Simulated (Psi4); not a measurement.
**FCI/aug-cc-pVTZ run of H2 (hydrogen)**

Aim: the vertical electron affinity of H2 (hydrogen) at FCI/aug-cc-pVTZ, from 2 runs. 

The calculation is run with Psi4 1.11.

9 further runs of the same task are left out: 7 that didn't finish, 2 set aside as unsound or not needed.

### Step 1. The structure to begin with

H2: 2 atoms, total charge 0, spin state singlet. As SMILES, `[H][H]`. The shape is that of a PBE0-D4/def2-TZVP optimisation.

Bond lengths: H1–H2 0.746 Å.

### Step 2. A single-point energy at FCI/aug-cc-pVTZ

job.json reads:

```json
{
 "schema_name": "qcschema_input",
 "schema_version": 1,
 "molecule": {
  "schema_name": "qcschema_molecule",
  "schema_version": 2,
  "symbols": ["H", "H"],
  "geometry": [0.60338955, -0.18746083, 0.31274967, -0.60338955, 0.18746083, -0.31274967],
  "molecular_charge": 0,
  "molecular_multiplicity": 1,
  "fix_symmetry": "c1",
  "fix_com": true,
  "fix_orientation": true
 },
 "driver": "energy",
 "model": {
  "method": "fci",
  "basis": "aug-cc-pVTZ"
 },
 "keywords": {
  "reference": "rhf",
  "puream": true,
  "e_convergence": 1e-09,
  "d_convergence": 1e-08,
  "scf_type": "pk",
  "num_frozen_docc": 0
 }
}
```

Launch:

```bash
$ psi4 --qcschema job.json -n 1 --memory 1600MB
```

stdout (excerpt; [...] marks lines left out):

```text
[...]
  Running in c1 symmetry.
[...]
  Nuclear repulsion =    0.709214244738328
[...]
  Multiplicity = 1
[...]
  Nalpha       = 1
  Nbeta        = 1
[...]
    Number of basis functions: 46
[...]
   @RHF iter   1:    -1.12964525828944   -2.92338e-01   1.02464e-03 ADIIS/DIIS
[...]
   @RHF iter   6:    -1.13296013665917   -1.11426e-11   5.96963e-09 DIIS
[...]
    Orbital Energies [Eh]
    ---------------------
    Doubly Occupied:
       1A     -0.592775
    Virtual:
       2A      0.052494     3A      0.053164     4A      0.189773
       5A      0.208736     6A      0.208736     7A      0.284706
       8A      0.297411     9A      0.297411    10A      0.417878
      11A      0.419407    12A      0.738431    13A      0.790996
      14A      0.790996    15A      0.883650    16A      0.883650
      17A      0.902369    18A      0.930869    19A      0.930869
      20A      1.044898    21A      1.047624    22A      1.047624
      23A      1.066667    24A      1.066667    25A      1.522964
[...]
  @RHF Final Energy:    -1.13296013665917
[...]
 Multipole Moments:
 ------------------------------------------------------------------------------------
     Multipole            Electronic (a.u.)      Nuclear  (a.u.)        Total (a.u.)
 ------------------------------------------------------------------------------------
 L = 1.  Multiply by 2.5417464519 to convert [e a0] to [Debye]
 Dipole X            :          0.0000000            0.0000000            0.0000000
 Dipole Y            :          0.0000000            0.0000000            0.0000000
 Dipole Z            :         -0.0000000            0.0000000           -0.0000000
 Magnitude           :                                                    0.0000000
[...]
   ==> Energetics <==
    SCF energy =           -1.132960136659174
    Total CI energy =      -1.172629019347400
[...]
```

The result, in JSON:

```text
{
 "driver": "energy",
 "model": {
  "method": "fci",
  "basis": "aug-cc-pVTZ"
 },
 "success": true,
 "return_result": -1.1726290193474005,
 "properties": {
  "calcinfo_nbasis": 46,
  "calcinfo_nmo": 46,
  "calcinfo_nalpha": 1,
  "calcinfo_nbeta": 1,
  "calcinfo_natom": 2,
  "nuclear_repulsion_energy": 0.7092142447383281,
  "return_energy": -1.1726290193474005,
  "scf_one_electron_energy": -2.4987993764535332,
  "scf_two_electron_energy": 0.6566249950560308,
  "scf_dipole_moment": [4.719835633437697e-14, 2.179680047564858e-14, -3.6280006776578944e-14],
  "scf_total_energy": -1.1329601366591744,
  "scf_iterations": 6
 }
}
```

Wall time 1 s (1 thread of AMD EPYC 9R45 (Zen 5), shared host); peak memory 0.24 GiB.

### Step 3. The doublet anion, same level

h2.xyz reads:

```xyz
2
H2
H      0.319300    -0.099200     0.165500
H     -0.319300     0.099200    -0.165500
```

calc.py reads:

```python
import psi4

psi4.set_memory(1600000000)
psi4.set_num_threads(1)
psi4.set_output_file('run.log', False)

with open('h2.xyz') as f:
    atoms = ''.join(f.readlines()[2:])
geom = psi4.geometry('-1 2\n' + atoms + 'symmetry c1')

psi4.set_options({
    'basis': 'aug-cc-pVTZ',
    'reference': 'rohf',
    'puream': True,
    'e_convergence': 1e-09,
    'd_convergence': 1e-08,
    'scf_type': 'pk',
    'num_frozen_docc': 0,
    'maxiter': 100,
})

energy_value, wavefunction = psi4.energy('fci', return_wfn=True)
print('E =', round(energy_value, 9))
```

Launch:

```bash
$ python calc.py
```

run.log (excerpt; [...] marks lines left out):

```text
[...]
  Running in c1 symmetry.
[...]
  Nuclear repulsion =    0.709214241018519
[...]
  Multiplicity = 2
[...]
  Nalpha       = 2
  Nbeta        = 1
[...]
    Number of basis functions: 46
[...]
   @ROHF iter   1:    -1.06788159363590   -2.30574e-01   1.16223e-03 DIIS
[...]
   @ROHF iter   7:    -1.08054471962009   -1.11284e-11   2.52474e-09 DIIS
[...]
    Orbital Energies [Eh]
    ---------------------
    Doubly Occupied:
       1A     -0.435056
    Singly Occupied:
       2A      0.120819
[...]
  @ROHF Final Energy:    -1.08054471962009
[...]
 Multipole Moments:
 ------------------------------------------------------------------------------------
     Multipole            Electronic (a.u.)      Nuclear  (a.u.)        Total (a.u.)
 ------------------------------------------------------------------------------------
 L = 1.  Multiply by 2.5417464519 to convert [e a0] to [Debye]
 Dipole X            :          0.0000000            0.0000000            0.0000000
 Dipole Y            :         -0.0000000            0.0000000           -0.0000000
 Dipole Z            :          0.0000000            0.0000000            0.0000000
 Magnitude           :                                                    0.0000000
[...]
Warning: iopen=0,opentype!=closed. Making iopen=1
[...]
   ==> Energetics <==
    SCF energy =           -1.080544719620086
    Total CI energy =      -1.122813913303560
[...]
```

Standard output:

```text
E = -1.122813913
```

Wall time 3.6 s (1 thread of AMD EPYC 9R45 (Zen 5), shared host); peak memory 0.21 GiB.

### Step 4. Outcome

At FCI/aug-cc-pVTZ:

```
                                         quantity        value
                         singlet H2: total energy  -1.17263 Eh
  singlet H2: HOMO energy (Hartree–Fock orbitals)    -16.13 eV
  singlet H2: LUMO energy (Hartree–Fock orbitals)      1.43 eV
singlet H2: HOMO–LUMO gap (Hartree–Fock orbitals)     17.56 eV
                   singlet H2: correlation energy    -39.7 mEh
                      doublet anion: total energy  -1.12281 Eh
                doublet anion: correlation energy    -42.3 mEh
vertical electron affinity (to the doublet anion)    -1.356 eV
```

The anion lies 1.36 eV (31 kcal/mol) above the neutral: the electron isn't bound at this level, and such a value depends on the basis. The HOMO (doublet anion) lies at positive energy, 3.29 eV: the electron is unbound at this level or held by a compact basis; values depend on the basis.
